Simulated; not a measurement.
# NbB2: a closer look at a trial structure, part 2 of 4

Aim: for this structure of NbB2, see whether it has a gap, which orbitals make up the states near it and how charge is shared, tighten the relaxation, test it by its phonons and get its elastic tensor.

DFT PBE, scalar-relativistic, plane waves, PAW.

### 4 A stricter relaxation, on the response runs' mesh and smearing

Input file input.yaml:

```yaml
crystal:
  lattice:
    - [3.1087978407, 0.0, 0.0]
    - [-1.5543989204, 2.6922979053, 0.0]
    - [0.0, 0.0, 3.32752614]
  atoms:
    - { symbol: Nb, position: [0.0, 0.0, 0.5] }
    - { symbol: B, position: [0.3333333333, 0.6666666667, 0.0] }
    - { symbol: B, position: [0.6666666667, 0.3333333333, 0.0] }
basis:
  ecutwfc: 420
kpoints:
  mp_grid: { grid: [18, 18, 14] }
hamiltonian:
  xc: pbe
scf:
  occupations: { method: fermi_dirac, width: 0.15 }
output:
  forces: true
  stress: true
  eigenvalues: true
relax:
  adjacent_minimum: "off"
  f_tol: 0.001
  max_steps: 60
  cell: { stress_tol: 0.01 }
```

Run with:

```sh
> dft run input.yaml --threads 1 --pin off --max-ram 2048MiB --backend cpu --events-out ev --progress --plain --runs-dir out
```

The program printed:

```text
Warning: RAYON_NUM_THREADS=1 ignored (pool sized by the plan → 1); use --threads N
Engine: dft, aarch64-unknown-linux-gnu
Pseudopotentials: kind: paw
Pseudopotential: Nb, paw, valence charge 13, recommended cutoff 420 eV (normal), Nb.paw
Pseudopotential: B, paw, valence charge 3, recommended cutoff 420 eV (normal), B.paw
Functional definition: PBE
  parameter kappa = 0.804
  parameter beta = 0.06672455060314922
  exchange = pbe_x(kappa = kappa, mu = beta*pi^2/3)
  correlation = pbe_c(beta = beta)
Crystal: 3 atoms, lattice volume = 27.851 Å³
Basis set: ecut = 420 eV, 551 PW (Γ), exchange–correlation on 48×48×48 points (8 copies of the dense FFT grid, shifted against one another)
Bands: 14, of which v1, the nominal top of the filled ones, is band 10 counted from 1 (9 counted from 0)
Symmetry: 24 space group operations
Space group: P6/mmm (ITA 191), of the structure as read, at distance tolerance 3.0e-5 Å
k-points: 296 of 4536
Non-local potential: Nb, projectors of the file, l = 0: 3, l = 1: 2, l = 2: 2, l = 3: 1
Non-local potential: B, projectors of the file, l = 0: 2, l = 1: 2, l = 2: 1
PAW form: soft (Blöchl's): semilocal exchange-correlation on the pseudo side does not see the compensation charge
PAW one-centre angular grid: Nb, 590 points (default); XC on 64 Gauss nodes
PAW one-centre angular grid: B, 110 points (default); XC on 64 Gauss nodes
Initial density: superposition of atomic densities (neutral atoms: chi_scale 0, normalization atom), corrected by the library's trained network
Initial wavefunctions: pseudopotential atomic-orbital guess
Functional: x = pbe(κ = 0.804, μ = 0.2195149727645171), c = pbe(β = 0.06672455060314922)
SCF iter   1: F=—  HF=-4866.342409 eV  |F-HF|=—  |Δ(HF+E_count)|=         —  Δρ=1.57e-3  dr2=4.17e-4  ethr=1.77e-3  ⟨swp⟩=5.1  Hψ=21595  notcnv=0
preconditioner: auto → none  [metal: Δε(μ)=0.009 eV  Ē_g=9.298 eV  σ=0.150 eV  W_gap=0.02  n_scr=8 (ndim 8)  ℏωp=23.3 eV  f_vac=0.000  D(μ)=1.03/eV (n_scr^D=8)  sad-step TF]
SCF iter   2: F=—  HF=-4866.342271 eV  |F-HF|=—  |Δ(HF+E_count)|=   1.39e-4  Δρ=9.40e-4  dr2=1.91e-4  ethr=2.19e-6  ⟨swp⟩=2.0  Hψ=7602  notcnv=0
SCF iter   3: F=—  HF=-4866.342264 eV  |F-HF|=—  |Δ(HF+E_count)|=   6.27e-6  Δρ=2.65e-4  dr2=1.13e-5  ethr=1.00e-6  ⟨swp⟩=2.0  Hψ=6539  notcnv=0
SCF iter   4: F=—  HF=-4866.342261 eV  |F-HF|=—  |Δ(HF+E_count)|=   3.62e-6  Δρ=8.37e-5  dr2=9.14e-7  ethr=5.92e-8  ⟨swp⟩=2.1  Hψ=6716  notcnv=0
iter 5 did not close the SCF: its close was put off for the readings that it lacked (scf_convergence_deferred on its scf_iter line)
SCF iter   5: F=-4866.342261 eV  HF=-4866.342261 eV  |F-HF|=5.51e-8  |Δ(HF+E_count)|=   2.87e-7  Δρ=2.14e-5  dr2=7.48e-8  ethr=4.81e-9  ⟨swp⟩=2.0  Hψ=6960  notcnv=0
SCF iter   6: F=-4866.342261 eV  HF=-4866.342261 eV  |F-HF|=2.75e-9  |Δ(HF+E_count)|=   3.23e-8  Δρ=5.78e-6  dr2=4.09e-9  ethr=3.94e-10  ⟨swp⟩=2.1  Hψ=15142  notcnv=0
SCF 1 converged in 6 iterations: F = -4866.342261 eV  dr2 = 4.09e-9
relax step   1: F+E_penalty+E_count = -4866.34226053 eV  Δ(F+E_penalty+E_count) = +0.000e0 eV  max|allowed force component| = 4.009e-16 eV/Å  Δτ_max = 0.0000 Å  P = +0.250 GPa  Ω = 27.851 Å³  (6 SCF iters, dr2 threshold 1.00e-7 eV, accepted)
Crystal: 3 atoms, lattice volume = 27.888 Å³
Initial density: handed on by an earlier stage of this run
Initial wavefunctions: those handed on with the density
iter 1 solved again at ethr=1.21e-7 eV; its pass at ethr=3.10e-3 eV (dr2=2.30e-5 eV) is discarded
SCF iter   1: F=—  HF=-4866.342263 eV  |F-HF|=—  |Δ(HF+E_count)|=         —  Δρ=2.20e-4  dr2=2.48e-5  ethr=1.21e-7  ⟨swp⟩=2.1  Hψ=25248  notcnv=0
preconditioner: auto → none  [metal: Δε(μ)=0.006 eV  Ē_g=9.288 eV  σ=0.150 eV  W_gap=0.01  n_scr=8 (ndim 8)  ℏωp=23.3 eV  f_vac=0.000  D(μ)=1.04/eV (n_scr^D=8)]
SCF iter   2: F=—  HF=-4866.342257 eV  |F-HF|=—  |Δ(HF+E_count)|=   5.76e-6  Δρ=8.65e-5  dr2=2.65e-6  ethr=1.21e-7  ⟨swp⟩=2.4  Hψ=5398  notcnv=0
iter 3 did not close the SCF: its close was put off for the readings that it lacked (scf_convergence_deferred on its scf_iter line)
SCF iter   3: F=-4866.342257 eV  HF=-4866.342257 eV  |F-HF|=3.86e-8  |Δ(HF+E_count)|=   5.81e-7  Δρ=2.17e-5  dr2=9.34e-8  ethr=1.39e-8  ⟨swp⟩=2.1  Hψ=5093  notcnv=0
iter 4 did not close the SCF: its close was put off for the readings that it lacked (scf_convergence_deferred on its scf_iter line)
SCF iter   4: F=-4866.342257 eV  HF=-4866.342257 eV  |F-HF|=2.46e-11  |Δ(HF+E_count)|=   8.46e-9  Δρ=3.35e-6  dr2=1.47e-9  ethr=4.91e-10  ⟨swp⟩=2.3  Hψ=5922  notcnv=0
iter 5 did not close the SCF: its close was put off for the readings that it lacked (scf_convergence_deferred on its scf_iter line)
SCF iter   5: F=-4866.342257 eV  HF=-4866.342257 eV  |F-HF|=3.64e-12  |Δ(HF+E_count)|=  2.24e-10  Δρ=4.65e-7  dr2=2.73e-11  ethr=7.75e-12  ⟨swp⟩=2.4  Hψ=6947  notcnv=0
SCF iter   6: F=-4866.342257 eV  HF=-4866.342257 eV  |F-HF|=9.09e-13  |Δ(HF+E_count)|=  6.37e-12  Δρ=5.93e-8  dr2=6.54e-13  ethr=1.00e-12  ⟨swp⟩=1.1  Hψ=9711  notcnv=0
SCF 2 converged in 6 iterations: F = -4866.342257 eV  dr2 = 6.54e-13
relax step   2: F+E_penalty+E_count = -4866.34225671 eV  Δ(F+E_penalty+E_count) = +3.818e-6 eV  max|allowed force component| = 1.295e-16 eV/Å  Δτ_max = 0.0000 Å  P = -0.105 GPa  Ω = 27.888 Å³  energy of the carried Pulay correction = -4.628e-5 eV  (6 SCF iters, dr2 threshold 3.00e-7 eV, accepted)
Crystal: 3 atoms, lattice volume = 27.878 Å³
iter 1 solved again at ethr=1.17e-8 eV; its pass at ethr=3.10e-3 eV (dr2=2.22e-6 eV) is discarded
SCF iter   1: F=—  HF=-4866.342274 eV  |F-HF|=—  |Δ(HF+E_count)|=         —  Δρ=6.24e-5  dr2=2.22e-6  ethr=1.17e-8  ⟨swp⟩=2.0  Hψ=25218  notcnv=0
preconditioner: auto → none  [metal: Δε(μ)=0.005 eV  Ē_g=9.293 eV  σ=0.150 eV  W_gap=0.01  n_scr=8 (ndim 8)  ℏωp=23.3 eV  f_vac=0.000  D(μ)=1.03/eV (n_scr^D=8)]
SCF iter   2: F=—  HF=-4866.342274 eV  |F-HF|=—  |Δ(HF+E_count)|=   3.82e-7  Δρ=2.42e-5  dr2=2.74e-7  ethr=1.17e-8  ⟨swp⟩=1.9  Hψ=4937  notcnv=0
iter 3 did not close the SCF: its close was put off for the readings that it lacked (scf_convergence_deferred on its scf_iter line)
SCF iter   3: F=-4866.342274 eV  HF=-4866.342274 eV  |F-HF|=3.72e-9  |Δ(HF+E_count)|=   7.52e-8  Δρ=4.60e-6  dr2=6.19e-9  ethr=1.44e-9  ⟨swp⟩=2.0  Hψ=4887  notcnv=0
iter 4 did not close the SCF: its close was put off for the readings that it lacked (scf_convergence_deferred on its scf_iter line)
SCF iter   4: F=-4866.342274 eV  HF=-4866.342274 eV  |F-HF|=1.73e-11  |Δ(HF+E_count)|=   1.41e-9  Δρ=9.78e-7  dr2=1.17e-10  ethr=3.26e-11  ⟨swp⟩=2.2  Hψ=5661  notcnv=0
iter 5 did not close the SCF: its close was put off for the readings that it lacked (scf_convergence_deferred on its scf_iter line)
SCF iter   5: F=-4866.342274 eV  HF=-4866.342274 eV  |F-HF|=2.73e-12  |Δ(HF+E_count)|=  3.55e-11  Δρ=1.70e-7  dr2=7.00e-12  ethr=1.00e-12  ⟨swp⟩=2.3  Hψ=6447  notcnv=0
SCF iter   6: F=-4866.342274 eV  HF=-4866.342274 eV  |F-HF|=0.00e0  |Δ(HF+E_count)|=    0.00e0  Δρ=1.74e-8  dr2=3.19e-14  ethr=1.00e-12  ⟨swp⟩=1.0  Hψ=9588  notcnv=0
SCF 3 converged in 6 iterations: F = -4866.342274 eV  dr2 = 3.19e-14
relax step   3: F+E_penalty+E_count = -4866.34227354 eV  Δ(F+E_penalty+E_count) = -1.683e-5 eV  max|allowed force component| = 3.577e-16 eV/Å  Δτ_max = 0.0000 Å  P = -0.004 GPa  Ω = 27.878 Å³  energy of the carried Pulay correction = -3.346e-5 eV  (6 SCF iters, dr2 threshold 4.55e-8 eV, accepted)
Initial wavefunctions: pseudopotential atomic-orbital guess (no wavefunctions were taken with the density)
iter 1 solved again at ethr=2.06e-8 eV; its pass at ethr=3.10e-3 eV (dr2=3.91e-6 eV) is discarded
SCF iter   1: F=—  HF=-4866.342309 eV  |F-HF|=—  |Δ(HF+E_count)|=         —  Δρ=1.21e-5  dr2=1.13e-9  ethr=2.06e-8  ⟨swp⟩=3.0  Hψ=33025  notcnv=0
preconditioner: auto → none  [metal: Δε(μ)=0.006 eV  Ē_g=9.293 eV  σ=0.150 eV  W_gap=0.01  n_scr=8 (ndim 8)  ℏωp=23.3 eV  f_vac=0.000  D(μ)=1.03/eV (n_scr^D=8)]
SCF iter   2: F=—  HF=-4866.342310 eV  |F-HF|=—  |Δ(HF+E_count)|=   7.22e-7  Δρ=6.07e-6  dr2=3.01e-10  ethr=5.95e-12  ⟨swp⟩=2.6  Hψ=7542  notcnv=0
SCF iter   3: F=—  HF=-4866.342310 eV  |F-HF|=—  |Δ(HF+E_count)|=   1.67e-8  Δρ=2.64e-7  dr2=2.64e-11  ethr=1.58e-12  ⟨swp⟩=2.1  Hψ=5899  notcnv=0
SCF iter   4: F=—  HF=-4866.342310 eV  |F-HF|=—  |Δ(HF+E_count)|=  3.64e-12  Δρ=9.97e-8  dr2=4.23e-12  ethr=1.00e-12  ⟨swp⟩=1.0  Hψ=4144  notcnv=0
iter 5 did not close the SCF: its close was put off for the readings that it lacked (scf_convergence_deferred on its scf_iter line)
SCF iter   5: F=-4866.342310 eV  HF=-4866.342310 eV  |F-HF|=1.82e-12  |Δ(HF+E_count)|=  1.82e-12  Δρ=1.10e-8  dr2=4.28e-14  ethr=1.00e-12  ⟨swp⟩=1.0  Hψ=4144  notcnv=0
iter 6 did not close the SCF: its close was put off for the readings that it lacked (scf_convergence_deferred on its scf_iter line)
SCF iter   6: F=-4866.342310 eV  HF=-4866.342310 eV  |F-HF|=0.00e0  |Δ(HF+E_count)|=    0.00e0  Δρ=4.13e-9  dr2=2.46e-15  ethr=1.00e-12  ⟨swp⟩=1.0  Hψ=4144  notcnv=0
iter 7 did not close the SCF: its close was put off for the readings that it lacked (scf_convergence_deferred on its scf_iter line)
SCF iter   7: F=-4866.342310 eV  HF=-4866.342310 eV  |F-HF|=0.00e0  |Δ(HF+E_count)|=  1.82e-12  Δρ=1.95e-9  dr2=1.60e-15  ethr=1.00e-12  ⟨swp⟩=1.0  Hψ=4144  notcnv=0
iter 8 did not close the SCF: its close was put off for the readings that it lacked (scf_convergence_deferred on its scf_iter line)
SCF iter   8: F=-4866.342310 eV  HF=-4866.342310 eV  |F-HF|=0.00e0  |Δ(HF+E_count)|=  1.82e-12  Δρ=1.45e-10  dr2=4.07e-18  ethr=1.00e-12  ⟨swp⟩=1.0  Hψ=4144  notcnv=0
SCF iter   9: F=-4866.342310 eV  HF=-4866.342310 eV  |F-HF|=9.09e-13  |Δ(HF+E_count)|=    0.00e0  Δρ=6.22e-11  dr2=1.92e-18  ethr=1.00e-12  ⟨swp⟩=1.2  Hψ=9542  notcnv=0
SCF 4 converged in 9 iterations: F = -4866.342310 eV  dr2 = 1.92e-18
relax step   4: F+E_penalty+E_count = -4866.34230953 eV  Δ(F+E_penalty+E_count) = -3.600e-5 eV  max|allowed force component| = 3.269e-16 eV/Å  Δτ_max = 0.0000 Å  P = -0.003 GPa  Ω = 27.878 Å³  stress off target by 5.20e-3 GPa  SCF on the basis re-selected at this cell (its energy is not comparable with the rows above)  (9 SCF iters)
basis re-selected at this cell: Δ(F+E_penalty+E_count) = -3.600e-5 eV, ΔP = +0.002 GPa vs the last step (what re-selecting the basis moved, of the pressure what is left beyond the Pulay correction that the steps carried, after the strain that the cell walked since its last selection, with what the two solves' SCF thresholds leave and, on support functions, any second-order correction that the steps lacked; it is no measure of the basis error at this ecutwfc). This SCF's stress stands 5.20e-3 GPa from its target on what of the cell is left free (relax.cell.stress_tol is 1.00e-2 GPa) and its largest allowed force component is 3.27e-16 eV/Å (relax.f_tol is 1.00e-3 eV/Å): within both
SCF converged after 9 iterations
Free energy (F): -4866.342310 eV
Harris-Foulkes:  -4866.342310 eV  (|F-HF|=9.09e-13)
Internal energy: -4866.266191 eV  (E = F + TS)
E sigma→0 (E₀):  -4866.304251 eV
Entropy (-TS):   -0.076118 eV (-25.373 meV/atom)
Fermi energy:    18.320850 eV
--- Per-component energies (eV) ---
  E_band       = -21.586227
  E_kinetic    = 496.915816
  E_local      = -712.303571  (includes V_loc(G=0)·N_el)
  E_nonlocal   = 140.541970
  E_hartree    = 229.244659
  E_xc         = -242.452589
  E_vxc        = -292.867581  (∫ρ·V_xc dr)
  E_paw        = -3230.298069  (= ΣΔE_a)
  E_vpaw       = -112.362182  (= ΣTr[D̂ρ^β])
  E_aug_tail   = 0.000003  (compensation charges beyond the density's cutoff)
  E_ewald      = -1547.914411
  E_smearing   = -0.076118  (= −TS)
  E_closure    = 0.000000  (closes the sum)
  Σ components = -4866.342310   (vs F -4866.342310, Δ=0.00e0)
--- Forces (eV/Å), atoms counted from 1 ---
  atom   1  Nb     0.00000000     0.00000000     0.00000000
  atom   2  B      0.00000000     0.00000000    -0.00000000
  atom   3  B     -0.00000000    -0.00000000     0.00000000
  max |Σ_I F_I| component: 1.85e-16 eV/Å
--- Stress (GPa, compression-positive) ---
       -0.005203       0.000000      -0.000000
        0.000000      -0.005203       0.000000
       -0.000000       0.000000       0.002287
  P = ⅓ Tr σ = -0.0027 GPa (-0.027 kbar)
--- Band table (eV; the first three rows and the last of 296) ---
  k-point 0: bands = ["-37.4370", "-13.6218", "-13.1839", "-13.1839", "4.0835", "14.0593", "14.0593", "14.0958", "15.1495", "19.5552", "19.5552", "21.3838", "21.3838", "22.5974"]
  k-point 1: bands = ["-37.4359", "-13.6394", "-13.1825", "-13.1825", "4.1644", "13.7016", "14.1158", "14.1158", "15.5014", "19.2309", "19.2309", "21.2057", "21.2057", "22.6237"]
  k-point 2: bands = ["-37.4329", "-13.6883", "-13.1787", "-13.1787", "4.3996", "12.9788", "14.2848", "14.2848", "16.1179", "18.5789", "18.5789", "20.7176", "20.7176", "22.6187"]
  k-point 295: bands = ["-37.3201", "-13.7724", "-13.6390", "-13.6390", "8.2113", "8.2113", "12.1598", "14.0349", "14.0349", "20.4951", "22.8266", "22.8266", "23.3001", "23.3001"]
--- Relaxed structure (3 steps of the walk, 3 accepted, 1 SCFs on fresh bases) ---
  F+E_penalty+E_count = -4866.34230953 eV   max|allowed force component| = 3.269e-16 eV/Å   (the final SCF, on the basis selected at the relaxed cell)
  cell:  # Å, volume = 27.8779 Å³
    - [3.10845042492973, 2.8864327058924677e-11, -1.1110743894154002e-34]
    - [-1.5542252124898621, 2.6919970343792468, 3.1214535860548933e-34]
    - [-1.2773395668466953e-34, 3.171325821136623e-34, 3.3315125480518266]
  atoms:
    - { symbol: Nb, position: [-1.2510944710381672e-34, -4.3715711619247584e-35, 0.5000000000000001] }
    - { symbol: B, position: [0.3333333333333333, 0.6666666666666667, 6.02903460708312e-36] }
    - { symbol: B, position: [0.6666666666666667, 0.3333333333333333, -6.029034607083124e-36] }
```

It took 33 s on 1 thread of Arm Neoverse V1, shared host; peak memory 0.39 GiB.

The steps of the relaxation:

```csv
step,E - E(step 1) (eV/cell),largest force component (eV/Å),pressure (GPa),volume (Å³)
1,0.0000,0.0000,0.25,27.85
2,0.0000,0.0000,-0.11,27.89
3,0.0000,0.0000,0.00,27.88
4,0.0000,0.0000,0.00,27.88
```

Step 1 is the start. Step 4 repeats the geometry before it on a plane-wave basis chosen anew for that cell, so its energy need not be comparable with the rows above.

|  | before | after | change |
| --- | --- | --- | --- |
| a (Å) | 3.109 | 3.108 | 0.0 % |
| b (Å) | 3.109 | 3.108 | 0.0 % |
| c (Å) | 3.328 | 3.332 | +0.1 % |
| volume (Å³/atom) | 9.28 | 9.29 | +0.1 % |
| shortest distance (Å) | 1.795 | 1.795 | 0.0 % |
| space group (0.01 Å) | P6/mmm | P6/mmm | same |

Forces and stress were held to the start's 24 operations: a distortion of lower symmetry was not tested.

### 5 Changed: mp_grid.grid [12, 12, 9], n_extra_bands 4, lower_state_search off

Input file input.yaml:

```yaml
crystal:
  lattice:
    - [3.1084504249, 0.0, 0.0]
    - [-1.5542252125, 2.6919970344, 0.0]
    - [0.0, 0.0, 3.3315125481]
  atoms:
    - { symbol: Nb, position: [0.0, 0.0, 0.5] }
    - { symbol: B, position: [0.3333333333, 0.6666666667, 0.0] }
    - { symbol: B, position: [0.6666666667, 0.3333333333, 0.0] }
basis:
  ecutwfc: 420
kpoints:
  mp_grid: { grid: [12, 12, 9] }
hamiltonian:
  xc: pbe
scf:
  occupations: { method: fermi_dirac, width: 0.15 }
  n_extra_bands: 4
  lower_state_search: "off"
output:
  forces: true
  eigenvalues: true
  stress: true
```

Run with:

```sh
> dft run input.yaml --threads 1 --pin off --max-ram 2048MiB --backend cpu --events-out ev --progress --plain --runs-dir out
```

The program printed (excerpt; [...] marks lines left out):

```text
Warning: RAYON_NUM_THREADS=1 ignored (pool sized by the plan → 1); use --threads N
scf.n_extra_bands = 4 over 10 filled bands (N_el = 19.0): the run solves 14 bands
[...]
[... 4 set-up lines as earlier in the session ...]
[...]
Crystal: 3 atoms, lattice volume = 27.878 Å³
[...]
  atom   3  B      0.00000000    -0.00000000    -0.00000000
[...]
--- Stress (GPa, compression-positive) ---
       -0.150001       0.000000       0.000000
        0.000000      -0.150001       0.000000
        0.000000       0.000000       0.147731
  P = ⅓ Tr σ = -0.0508 GPa (-0.508 kbar)
--- Band table (eV; the first three rows and the last of 95) ---
  k-point 0: bands = ["-37.4407", "-13.6238", "-13.1880", "-13.1880", "4.0849", "14.0594", "14.0594", "14.0944", "15.1508", "19.5534", "19.5534", "21.3828", "21.3828", "22.5991"]
[...]
```

Wall time 2.2 s (1 thread of Arm Neoverse V1, shared host); peak memory 0.3 GiB.

| run | ending | energy change | pressure (GPa) | gap (eV) | force (eV/Å) | cycles | time |
| --- | --- | --- | --- | --- | --- | --- | --- |
| step 4 | converged | 0 | 0.0 | 0.00 | 0.00 | 27 | 33 s |
| variant | converged | -0.9 meV/atom | -0.1 | 0.00 | 0.00 | 6 | 2.2 s |

Changing the k-point mesh and search for lower states moves the energy by -0.9 meV/atom.

(Part 2 of 4 ends here.)
